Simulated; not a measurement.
**TaGe: a trial structure relaxed**

Where does this trial cell of TaGe go when cell and atoms are let free?

Method: DFT PBE, scalar-relativistic, plane waves, PAW.

**1. The system as given**

It takes space group P6_3/mmc (No. 194, hexagonal). Conventional cell: a = 3.915 Å, b = 3.915 Å, c = 5.003 Å, α = 90.00°, β = 90.00°, γ = 120.00°. Around Ta (site symmetry -3m) lie 2 Ta at 2.50 Å and 6 Ge at 2.58 Å. Around Ge (site symmetry -6m2) lie 6 Ta at 2.58 Å.

As a file:

```cif
data_structure
_symmetry_space_group_name_H-M 'P 1'
_symmetry_Int_Tables_number 1
_cell_length_a 3.9154
_cell_length_b 3.9154
_cell_length_c 5.0027
_cell_angle_alpha 90.000
_cell_angle_beta 90.000
_cell_angle_gamma 120.000
_cell_volume 66.42
loop_
_atom_site_label
_atom_site_type_symbol
_atom_site_fract_x
_atom_site_fract_y
_atom_site_fract_z
_atom_site_occupancy
Ta1 Ta 0.00000 0.00000 0.00000 1
Ta2 Ta 0.00000 0.00000 0.50000 1
Ge1 Ge 0.33333 0.66667 0.25000 1
Ge2 Ge 0.66667 0.33333 0.75000 1
```

A structure generator made this guess: species swapped into a database cell of SnAu (P6_3/mmc, No. 194), with Ge on the Sn sites and Ta on the Au sites. The dimensions are guesses.

**2. Probe: one point on a coarse mesh**

input.yaml

```yaml
crystal:
  lattice:
    - [3.91540489, 0.0, 0.0]
    - [-1.95770245, 3.3908401, 0.0]
    - [0.0, 0.0, 5.00271687]
  atoms:
    - { symbol: Ta, position: [0.0, 0.0, 0.0] }
    - { symbol: Ta, position: [0.0, 0.0, 0.5] }
    - { symbol: Ge, position: [0.33333333, 0.66666667, 0.25] }
    - { symbol: Ge, position: [0.66666667, 0.33333333, 0.75] }
basis:
  ecutwfc: 420
kpoints:
  mp_grid: { grid: [6, 6, 4] }
hamiltonian:
  xc: pbe
scf:
  occupations: { method: gaussian, width: 0.1 }
  lower_state_search: "off"
output:
  forces: true
  stress: true
  eigenvalues: true
```

Launch:

```bash
dft run input.yaml --threads 1 --pin off --max-ram 2560MiB --backend cpu --events-out ev --progress --plain --runs-dir out
```

Log, cut to the lines that bear on the results:

```text
[...]
SCF converged after 6 iterations
Free energy (F): -28451.877799 eV
[...]
E sigma→0 (E₀):  -28451.872484 eV
Entropy (-TS):   -0.010629 eV (-2.657 meV/atom)
Fermi energy:    16.657353 eV
[...]
--- Forces (eV/Å), atoms counted from 1 ---
  atom   1  Ta     0.00000000     0.00000000    -0.00000000
  atom   2  Ta    -0.00000000     0.00000000    -0.00000000
  atom   3  Ge     0.00000000    -0.00000000    -0.00000000
  atom   4  Ge    -0.00000000     0.00000000     0.00000000
[...]
--- Stress (GPa, compression-positive) ---
       19.478237      -0.000000      -0.000000
       -0.000000      19.478237       0.000000
       -0.000000       0.000000      75.415758
  P = ⅓ Tr σ = 38.1241 GPa (381.241 kbar)
--- Band table (eV; the first three rows and the last of 21) ---
[...]
```

It took 2 s on 1 thread of AMD EPYC 7B13 (Zen 3), shared host; peak memory 0.38 GiB.

The probe gives pressure 38.1 GPa, largest force 0.00 eV/Å, gap on this mesh none (metal). A cheap, loose relaxation comes first.

**3. Rough relaxation on the coarse mesh**

Edit input.yaml of step 2 so:

```diff
@@ -23 +23,6 @@
   eigenvalues: true
+relax:
+  adjacent_minimum: "off"
+  f_tol: 0.04
+  max_steps: 70
+  cell: { stress_tol: 0.4 }
```

Launch:

```bash
dft run input.yaml --threads 1 --pin off --max-ram 2560MiB --backend cpu --events-out ev --progress --plain --runs-dir out
```

Log:

```text
Warning: RAYON_NUM_THREADS=1 ignored (pool sized by the plan → 1); use --threads N
Engine: dft, x86_64-unknown-linux-gnu
Pseudopotentials: kind: paw
Pseudopotential: Ta, paw, valence charge 13, recommended cutoff 420 eV (normal), Ta.paw
Pseudopotential: Ge, paw, valence charge 14, recommended cutoff 420 eV (normal), Ge.paw
Functional definition: PBE
  parameter kappa = 0.804
  parameter beta = 0.06672455060314922
  exchange = pbe_x(kappa = kappa, mu = beta*pi^2/3)
  correlation = pbe_c(beta = beta)
Crystal: 4 atoms, lattice volume = 66.419 Å³
Basis set: ecut = 420 eV, 1289 PW (Γ), exchange–correlation on 54×54×72 points (8 copies of the dense FFT grid, shifted against one another)
Bands: 33, of which v1, the nominal top of the filled ones, is band 27 counted from 1 (26 counted from 0)
Symmetry: 24 space group operations
Space group: P63/mmc (ITA 194), of the structure as read, at distance tolerance 4.0e-5 Å
k-points: 21 of 144
Non-local potential: Ta, projectors of the file, l = 0: 3, l = 1: 2, l = 2: 2, l = 3: 1
Non-local potential: Ge, projectors of the file, l = 0: 2, l = 1: 2, l = 2: 3, l = 3: 1
PAW form: soft (Blöchl's): semilocal exchange-correlation on the pseudo side does not see the compensation charge
PAW one-centre angular grid: Ta, 590 points (default); XC on 64 Gauss nodes
PAW one-centre angular grid: Ge, 590 points (default); XC on 64 Gauss nodes
Initial density: superposition of atomic densities (neutral atoms: chi_scale 0, normalization atom), corrected by the library's trained network
Initial wavefunctions: pseudopotential atomic-orbital guess
Functional: x = pbe(κ = 0.804, μ = 0.2195149727645171), c = pbe(β = 0.06672455060314922)
SCF iter   1: F=—  HF=-28451.899039 eV  |F-HF|=—  |Δ(HF+E_count)|=         —  Δρ=9.40e-3  dr2=8.22e-2  ethr=1.77e-3  ⟨swp⟩=5.5  Hψ=2935  notcnv=0
preconditioner: auto → Kerker (q_TF=auto, 2.636 Å⁻¹)  [metal: Δε(μ)=0.091 eV  Ē_g=17.136 eV  σ=0.100 eV  W_gap=0.41  n_scr=22 (ndim 8)  ℏωp=28.1 eV  f_vac=0.000  D(μ)=1.95/eV (n_scr^D=20)]
SCF iter   2: F=—  HF=-28451.885862 eV  |F-HF|=—  |Δ(HF+E_count)|=   1.32e-2  Δρ=5.75e-3  dr2=3.11e-2  ethr=1.52e-4  ⟨swp⟩=1.0  Hψ=861  notcnv=0
SCF iter   3: F=—  HF=-28451.878068 eV  |F-HF|=—  |Δ(HF+E_count)|=   7.79e-3  Δρ=8.87e-4  dr2=3.35e-4  ethr=5.76e-5  ⟨swp⟩=2.0  Hψ=864  notcnv=0
SCF iter   4: F=—  HF=-28451.877800 eV  |F-HF|=—  |Δ(HF+E_count)|=   2.68e-4  Δρ=3.43e-4  dr2=3.42e-5  ethr=6.21e-7  ⟨swp⟩=2.0  Hψ=1070  notcnv=0
SCF iter   5: F=—  HF=-28451.877798 eV  |F-HF|=—  |Δ(HF+E_count)|=   2.02e-6  Δρ=6.04e-5  dr2=2.41e-6  ethr=6.34e-8  ⟨swp⟩=2.1  Hψ=1046  notcnv=0  defer=2
SCF iter   6: F=-28451.877799 eV  HF=-28451.877799 eV  |F-HF|=1.14e-8  |Δ(HF+E_count)|=   6.01e-8  Δρ=1.33e-5  dr2=9.15e-8  ethr=1.85e-10  ⟨swp⟩=7.6  Hψ=3278  notcnv=0
SCF 1 converged in 6 iterations: F = -28451.877799 eV  dr2 = 9.15e-8
relax step   1: F+E_penalty+E_count = -28451.87779852 eV  Δ(F+E_penalty+E_count) = +0.000e0 eV  max|allowed force component| = 7.401e-17 eV/Å  Δτ_max = 0.0000 Å  P = +38.124 GPa  Ω = 66.419 Å³  (6 SCF iters, dr2 threshold 1.00e-7 eV, accepted)
Crystal: 4 atoms, lattice volume = 71.174 Å³
Basis set: ecut = 420 eV, 1409 PW (Γ), exchange–correlation on 54×54×72 points (8 copies of the dense FFT grid, shifted against one another)
Initial density: handed on by an earlier stage of this run
Initial wavefunctions: those handed on with the density
iter 1 solved again at ethr=1.49e-4 eV; its pass at ethr=3.10e-3 eV (dr2=8.07e-2 eV) is discarded
SCF iter   1: F=—  HF=-28453.239105 eV  |F-HF|=—  |Δ(HF+E_count)|=         —  Δρ=6.95e-3  dr2=7.90e-2  ethr=1.49e-4  ⟨swp⟩=1.0  Hψ=3334  notcnv=0
preconditioner: auto → Resta (q_TF=auto, 2.606 Å⁻¹)  ε∞=3.6  [insulator: Δε(μ)=0.171 eV  Ē_g=16.831 eV  σ=0.100 eV  W_gap=0.60  n_scr=22 (ndim 8)  ℏωp=27.1 eV  f_vac=0.000  D(μ)=2.48/eV (n_scr^D=22)  ε∞_Penn≈3.6]
SCF iter   2: F=—  HF=-28453.221275 eV  |F-HF|=—  |Δ(HF+E_count)|=   1.78e-2  Δρ=3.06e-3  dr2=1.46e-2  ethr=1.46e-4  ⟨swp⟩=2.0  Hψ=807  notcnv=0
SCF iter   3: F=—  HF=-28453.217318 eV  |F-HF|=—  |Δ(HF+E_count)|=   3.96e-3  Δρ=6.80e-4  dr2=3.23e-4  ethr=2.70e-5  ⟨swp⟩=2.0  Hψ=866  notcnv=0
SCF iter   4: F=—  HF=-28453.217217 eV  |F-HF|=—  |Δ(HF+E_count)|=   1.01e-4  Δρ=2.84e-4  dr2=8.30e-5  ethr=5.99e-7  ⟨swp⟩=2.0  Hψ=1075  notcnv=0
SCF iter   5: F=—  HF=-28453.217213 eV  |F-HF|=—  |Δ(HF+E_count)|=   3.71e-6  Δρ=7.69e-5  dr2=5.96e-6  ethr=1.54e-7  ⟨swp⟩=2.0  Hψ=1039  notcnv=0
SCF iter   6: F=-28453.217216 eV  HF=-28453.217216 eV  |F-HF|=1.16e-7  |Δ(HF+E_count)|=   2.13e-6  Δρ=1.47e-5  dr2=1.59e-7  ethr=7.41e-10  ⟨swp⟩=4.1  Hψ=2776  notcnv=0
SCF 2 converged in 6 iterations: F = -28453.217216 eV  dr2 = 1.59e-7
relax step   2: F+E_penalty+E_count = -28453.21721562 eV  Δ(F+E_penalty+E_count) = -1.339e0 eV  max|allowed force component| = 2.267e-16 eV/Å  Δτ_max = 0.0000 Å  P = +19.194 GPa  Ω = 71.174 Å³  energy of the carried Pulay correction = -1.751e-3 eV  (6 SCF iters, dr2 threshold 4.00e-7 eV, accepted)
Crystal: 4 atoms, lattice volume = 74.407 Å³
Basis set: ecut = 420 eV, 1483 PW (Γ), exchange–correlation on 54×54×72 points (8 copies of the dense FFT grid, shifted against one another)
iter 1 solved again at ethr=9.40e-5 eV; its pass at ethr=3.10e-3 eV (dr2=5.07e-2 eV) is discarded
SCF iter   1: F=—  HF=-28453.945404 eV  |F-HF|=—  |Δ(HF+E_count)|=         —  Δρ=5.74e-3  dr2=5.07e-2  ethr=9.40e-5  ⟨swp⟩=1.3  Hψ=3348  notcnv=0
preconditioner: auto → Kerker (q_TF=auto, 2.586 Å⁻¹)  [metal: Δε(μ)=0.009 eV  Ē_g=16.588 eV  σ=0.100 eV  W_gap=0.05  n_scr=22 (ndim 8)  ℏωp=26.5 eV  f_vac=0.000  D(μ)=2.64/eV (n_scr^D=22)]
SCF iter   2: F=—  HF=-28453.936437 eV  |F-HF|=—  |Δ(HF+E_count)|=   8.97e-3  Δρ=3.46e-3  dr2=1.88e-2  ethr=9.38e-5  ⟨swp⟩=1.2  Hψ=700  notcnv=0
SCF iter   3: F=—  HF=-28453.930941 eV  |F-HF|=—  |Δ(HF+E_count)|=   5.50e-3  Δρ=6.51e-4  dr2=3.25e-4  ethr=3.48e-5  ⟨swp⟩=2.0  Hψ=860  notcnv=0
SCF iter   4: F=—  HF=-28453.930737 eV  |F-HF|=—  |Δ(HF+E_count)|=   2.04e-4  Δρ=3.49e-4  dr2=1.25e-4  ethr=6.03e-7  ⟨swp⟩=2.0  Hψ=1072  notcnv=0
SCF iter   5: F=—  HF=-28453.930728 eV  |F-HF|=—  |Δ(HF+E_count)|=   9.20e-6  Δρ=1.30e-4  dr2=2.09e-5  ethr=2.32e-7  ⟨swp⟩=3.0  Hψ=1137  notcnv=0
SCF iter   6: F=—  HF=-28453.930730 eV  |F-HF|=—  |Δ(HF+E_count)|=   2.25e-6  Δρ=2.84e-5  dr2=8.85e-7  ethr=3.87e-8  ⟨swp⟩=2.0  Hψ=863  notcnv=0
SCF iter   7: F=-28453.930730 eV  HF=-28453.930730 eV  |F-HF|=8.39e-9  |Δ(HF+E_count)|=   4.10e-7  Δρ=5.48e-6  dr2=2.81e-8  ethr=7.41e-10  ⟨swp⟩=5.1  Hψ=2793  notcnv=0
SCF 3 converged in 7 iterations: F = -28453.930730 eV  dr2 = 2.81e-8
relax step   3: F+E_penalty+E_count = -28453.93073029 eV  Δ(F+E_penalty+E_count) = -7.135e-1 eV  max|allowed force component| = 4.626e-17 eV/Å  Δτ_max = 0.0000 Å  P = +8.099 GPa  Ω = 74.407 Å³  energy of the carried Pulay correction = -2.932e-3 eV  (7 SCF iters, dr2 threshold 4.00e-7 eV, accepted)
[... from here on, the SCF cycles and remarks between the steps are left out ...]
relax step   4: F+E_penalty+E_count = -28454.28015375 eV  Δ(F+E_penalty+E_count) = -3.494e-1 eV  max|allowed force component| = 1.156e-16 eV/Å  Δτ_max = 0.0000 Å  P = +1.956 GPa  Ω = 76.137 Å³  energy of the carried Pulay correction = -3.616e-3 eV  (7 SCF iters, dr2 threshold 4.00e-7 eV, accepted)
relax step   5: F+E_penalty+E_count = -28454.43645808 eV  Δ(F+E_penalty+E_count) = -1.563e-1 eV  max|allowed force component| = 9.946e-17 eV/Å  Δτ_max = 0.0000 Å  P = +2.202 GPa  Ω = 74.578 Å³  energy of the carried Pulay correction = -3.294e-3 eV  (6 SCF iters, dr2 threshold 4.00e-7 eV, accepted)
relax step   6: F+E_penalty+E_count = -28454.45020964 eV  Δ(F+E_penalty+E_count) = -1.375e-2 eV  max|allowed force component| = 1.023e-16 eV/Å  Δτ_max = 0.0000 Å  P = -2.175 GPa  Ω = 75.563 Å³  energy of the carried Pulay correction = -3.740e-3 eV  (6 SCF iters, dr2 threshold 4.00e-7 eV, accepted)
relax step   7: F+E_penalty+E_count = -28454.45878905 eV  Δ(F+E_penalty+E_count) = -8.579e-3 eV  max|allowed force component| = 1.758e-16 eV/Å  Δτ_max = 0.0000 Å  P = +0.257 GPa  Ω = 74.600 Å³  energy of the carried Pulay correction = -3.406e-3 eV  (6 SCF iters, dr2 threshold 4.00e-7 eV, accepted)
relax step   8: F+E_penalty+E_count = -28454.52296500 eV  Δ(F+E_penalty+E_count) = -6.418e-2 eV  max|allowed force component| = 1.515e-16 eV/Å  Δτ_max = 0.0000 Å  P = +1.408 GPa  Ω = 74.600 Å³  stress off target by 3.09e0 GPa  SCF on the basis re-selected at this cell (its energy is not comparable with the rows above)  (8 SCF iters)
relax step   9: F+E_penalty+E_count = -28454.53935921 eV  Δ(F+E_penalty+E_count) = -1.639e-2 eV  max|allowed force component| = 1.012e-16 eV/Å  Δτ_max = 0.0000 Å  P = +0.111 GPa  Ω = 74.841 Å³  energy of the carried Pulay correction = -7.823e-5 eV  (6 SCF iters, dr2 threshold 4.00e-7 eV, accepted)
relax step  10: F+E_penalty+E_count = -28454.54552467 eV  Δ(F+E_penalty+E_count) = -6.165e-3 eV  max|allowed force component| = 6.476e-17 eV/Å  Δτ_max = 0.0000 Å  P = -0.417 GPa  Ω = 74.247 Å³  energy of the carried Pulay correction = +6.592e-5 eV  (6 SCF iters, dr2 threshold 4.00e-7 eV, accepted)
relax step  11: F+E_penalty+E_count = -28454.54677819 eV  Δ(F+E_penalty+E_count) = -1.254e-3 eV  max|allowed force component| = 9.252e-17 eV/Å  Δτ_max = 0.0000 Å  P = -0.143 GPa  Ω = 74.223 Å³  energy of the carried Pulay correction = +7.561e-5 eV  (6 SCF iters, dr2 threshold 4.00e-7 eV, accepted)
relax step  12: F+E_penalty+E_count = -28454.54853734 eV  Δ(F+E_penalty+E_count) = -1.759e-3 eV  max|allowed force component| = 8.095e-17 eV/Å  Δτ_max = 0.0000 Å  P = -0.055 GPa  Ω = 74.377 Å³  energy of the carried Pulay correction = +3.930e-5 eV  (6 SCF iters, dr2 threshold 4.00e-7 eV, accepted)
Basis set: ecut = 420 eV, 1461 PW (Γ), exchange–correlation on 50×50×90 points (8 copies of the dense FFT grid, shifted against one another)
iter 1 solved again at ethr=4.00e-8 eV; its pass at ethr=3.10e-3 eV (dr2=2.16e-5 eV) is discarded
SCF iter   1: F=—  HF=-28454.546324 eV  |F-HF|=—  |Δ(HF+E_count)|=         —  Δρ=8.45e-4  dr2=1.17e-5  ethr=4.00e-8  ⟨swp⟩=3.4  Hψ=4562  notcnv=0
preconditioner: auto → Resta (q_TF=auto, 2.587 Å⁻¹)  ε∞=3.6  [insulator: Δε(μ)=0.126 eV  Ē_g=16.560 eV  σ=0.100 eV  W_gap=0.60  n_scr=22 (ndim 8)  ℏωp=26.5 eV  f_vac=0.000  D(μ)=1.80/eV (n_scr^D=10)  ε∞_Penn≈3.6]
SCF iter   2: F=—  HF=-28454.548151 eV  |F-HF|=—  |Δ(HF+E_count)|=   1.83e-3  Δρ=4.27e-4  dr2=2.96e-6  ethr=2.16e-8  ⟨swp⟩=2.0  Hψ=800  notcnv=0
SCF iter   3: F=—  HF=-28454.548759 eV  |F-HF|=—  |Δ(HF+E_count)|=   6.08e-4  Δρ=1.18e-5  dr2=1.34e-8  ethr=5.48e-9  ⟨swp⟩=1.6  Hψ=717  notcnv=0
iter 4 did not close the SCF: its close was put off for the readings that it lacked (scf_convergence_deferred on its scf_iter line)
SCF iter   4: F=-28454.548759 eV  HF=-28454.548759 eV  |F-HF|=2.13e-9  |Δ(HF+E_count)|=   3.23e-7  Δρ=1.85e-6  dr2=1.68e-9  ethr=2.49e-11  ⟨swp⟩=2.0  Hψ=1091  notcnv=0
iter 5 did not close the SCF: its close was put off for the readings that it lacked (scf_convergence_deferred on its scf_iter line)
SCF iter   5: F=-28454.548759 eV  HF=-28454.548759 eV  |F-HF|=1.09e-11  |Δ(HF+E_count)|=  2.11e-10  Δρ=5.77e-7  dr2=1.59e-10  ethr=3.12e-12  ⟨swp⟩=2.0  Hψ=1083  notcnv=0
SCF iter   6: F=-28454.548759 eV  HF=-28454.548759 eV  |F-HF|=7.28e-12  |Δ(HF+E_count)|=  5.82e-11  Δρ=1.15e-7  dr2=1.10e-11  ethr=1.00e-12  ⟨swp⟩=2.0  Hψ=2202  notcnv=0
SCF 13 converged in 6 iterations: F = -28454.548759 eV  dr2 = 1.10e-11
relax step  13: F+E_penalty+E_count = -28454.54875885 eV  Δ(F+E_penalty+E_count) = -2.215e-4 eV  max|allowed force component| = 9.830e-17 eV/Å  Δτ_max = 0.0000 Å  P = -0.050 GPa  Ω = 74.377 Å³  stress off target by 1.59e-1 GPa  SCF on the basis re-selected at this cell (its energy is not comparable with the rows above)  (6 SCF iters)
basis re-selected at this cell: Δ(F+E_penalty+E_count) = -2.215e-4 eV, ΔP = +0.005 GPa vs the last step (what re-selecting the basis moved, of the pressure what is left beyond the Pulay correction that the steps carried, after the strain that the cell walked since its last selection, with what the two solves' SCF thresholds leave and, on support functions, any second-order correction that the steps lacked; it is no measure of the basis error at this ecutwfc). The dense FFT grid was sized anew with the basis: this SCF ran on 25×25×45 points, the steps before it on 27×27×45, so part of this shift can come from that change (see relax.cell in the input reference). This SCF's stress stands 1.59e-1 GPa from its target on what of the cell is left free (relax.cell.stress_tol is 4.00e-1 GPa) and its largest allowed force component is 9.83e-17 eV/Å (relax.f_tol is 4.00e-2 eV/Å): within both
SCF converged after 6 iterations
Free energy (F): -28454.548759 eV
Harris-Foulkes:  -28454.548759 eV  (|F-HF|=7.28e-12)
Internal energy: -28454.539763 eV  (E = F + TS)
E sigma→0 (E₀):  -28454.544261 eV
Entropy (-TS):   -0.008995 eV (-2.249 meV/atom)
Fermi energy:    14.606614 eV
--- Per-component energies (eV) ---
  E_band       = -447.394416
  E_kinetic    = 954.764682
  E_local      = -5612.590075  (includes V_loc(G=0)·N_el)
  E_nonlocal   = 866.014441
  E_hartree    = 2367.642882
  E_xc         = -588.667999
  E_vxc        = -538.231110  (∫ρ·V_xc dr)
  E_paw        = -20833.134503  (= ΣΔE_a)
  E_vpaw       = -852.639038  (= ΣTr[D̂ρ^β])
  E_aug_tail   = 0.000822  (compensation charges beyond the density's cutoff)
  E_ewald      = -5608.570014
  E_smearing   = -0.008995  (= −TS)
  E_closure    = -0.000000  (closes the sum)
  Σ components = -28454.548759   (vs F -28454.548759, Δ=0.00e0)
--- Forces (eV/Å), atoms counted from 1 ---
  atom   1  Ta     0.00000000     0.00000000     0.00000000
  atom   2  Ta     0.00000000     0.00000000    -0.00000000
  atom   3  Ge     0.00000000     0.00000000    -0.00000000
  atom   4  Ge    -0.00000000    -0.00000000     0.00000000
  max |Σ_I F_I| component: 1.39e-17 eV/Å
--- Stress (GPa, compression-positive) ---
        0.004901      -0.000000      -0.000000
        0.000000       0.004901       0.000000
       -0.000000       0.000000      -0.158783
  P = ⅓ Tr σ = -0.0497 GPa (-0.497 kbar)
--- Band table (eV; the first three rows and the last of 21) ---
  k-point 0: bands = ["-53.6125", "-53.6008", "-20.1601", "-20.1369", "-20.1369", "-20.1086", "-20.1086", "-19.8658", "-9.2261", "-9.2261", "-9.2009", "-9.2009", "-9.1959", "-9.1959", "-9.1952", "-9.1860", "-9.1819", "-9.1819", "3.2854", "6.3234", "8.4096", "12.1680", "12.1680", "12.5127", "14.4747", "14.4747", "14.5197", "14.5197", "16.6355", "16.8587", "16.8587", "17.5200", "17.5200"]
  k-point 1: bands = ["-53.6108", "-53.6026", "-20.1328", "-20.1328", "-20.1179", "-20.1128", "-20.1128", "-19.9099", "-9.2227", "-9.2227", "-9.2055", "-9.2055", "-9.1938", "-9.1929", "-9.1929", "-9.1873", "-9.1837", "-9.1837", "3.5552", "5.4553", "9.5306", "12.3646", "12.4029", "12.4029", "13.9773", "13.9773", "14.6788", "14.6788", "16.0509", "16.0836", "16.0836", "17.7216", "18.7891"]
  k-point 2: bands = ["-53.6067", "-53.6067", "-20.1228", "-20.1228", "-20.1228", "-20.1228", "-20.0149", "-20.0149", "-9.2143", "-9.2143", "-9.2143", "-9.2143", "-9.1905", "-9.1905", "-9.1880", "-9.1880", "-9.1880", "-9.1880", "4.3233", "4.3233", "11.2749", "11.2749", "13.0661", "13.0661", "13.0661", "13.0661", "15.2557", "15.2557", "15.2557", "15.2557", "16.2382", "16.2382", "20.7102"]
  k-point 20: bands = ["-53.6031", "-53.6031", "-20.1969", "-20.1969", "-20.1916", "-20.1916", "-19.9987", "-19.9987", "-9.2138", "-9.2138", "-9.2123", "-9.2123", "-9.1822", "-9.1822", "-9.1797", "-9.1797", "-9.1774", "-9.1774", "6.4098", "6.4098", "10.6357", "10.6357", "11.1041", "11.1041", "12.0804", "12.0804", "14.6947", "14.6947", "16.0776", "16.0776", "18.0779", "18.0779", "18.0852"]
--- Relaxed structure (11 steps of the walk, 11 accepted, 2 SCFs on fresh bases) ---
  F+E_penalty+E_count = -28454.54875885 eV   max|allowed force component| = 9.830e-17 eV/Å   (the final SCF, on the basis selected at the relaxed cell)
  cell:  # Å, volume = 74.3766 Å³
    - [3.66328904286574, 2.700871275060513e-9, -1.556689927938057e-17]
    - [-1.831644523771893, 3.1725013711764767, 7.783449649629805e-18]
    - [-1.988984328213753e-17, -3.3307686979791805e-33, 6.399756237099572]
  atoms:
    - { symbol: Ta, position: [-5.51859396181266e-35, 3.5272271339789163e-35, -7.017806295433823e-35] }
    - { symbol: Ta, position: [0.0, 9.1104245257861e-36, 0.5000000000000001] }
    - { symbol: Ge, position: [0.3333333333333333, 0.6666666666666666, 0.25000000000000006] }
    - { symbol: Ge, position: [0.6666666666666666, 0.3333333333333333, 0.7500000000000002] }
```

Wall time 27 s (1 thread of AMD EPYC 7B13 (Zen 3), shared host); peak memory 0.42 GiB.

Relaxation path:

| step | energy from step 1 (eV/cell) | largest force component (eV/Å) | pressure (GPa) | volume (Å³) |
| --- | --- | --- | --- | --- |
| 1 | 0.0000 | 0.0000 | 38.12 | 66.42 |
| 2 | -1.3394 | 0.0000 | 19.19 | 71.17 |
| 3 | -2.0529 | 0.0000 | 8.10 | 74.41 |
| 4 | -2.4024 | 0.0000 | 1.96 | 76.14 |
| 5 | -2.5587 | 0.0000 | 2.20 | 74.58 |
| 6 | -2.5724 | 0.0000 | -2.18 | 75.56 |
| 7 | -2.5810 | 0.0000 | 0.26 | 74.60 |
| 8 | -2.6452 | 0.0000 | 1.41 | 74.60 |
| 9 | -2.6616 | 0.0000 | 0.11 | 74.84 |
| 10 | -2.6677 | 0.0000 | -0.42 | 74.25 |
| 11 | -2.6690 | 0.0000 | -0.14 | 74.22 |
| 12 | -2.6707 | 0.0000 | -0.05 | 74.38 |
| 13 | -2.6710 | 0.0000 | -0.05 | 74.38 |

Step 1 is the start. Steps 8, 13 each repeat the geometry before them on a plane-wave basis chosen anew, so the energy can jump there without any move.

|  | before | after | change |
| --- | --- | --- | --- |
| a (Å) | 3.915 | 3.663 | -6.4 % |
| b (Å) | 3.915 | 3.663 | -6.4 % |
| c (Å) | 5.003 | 6.400 | +27.9 % |
| volume (Å³/atom) | 16.60 | 18.59 | +12.0 % |
| shortest distance (Å) | 2.501 | 2.652 | +6.0 % |
| space group (0.01 Å) | P6_3/mmc | P6_3/mmc | same |

The run keeps the 24 symmetry operations of the start, so it could not have lowered the symmetry.

[end of part 1 of 3]
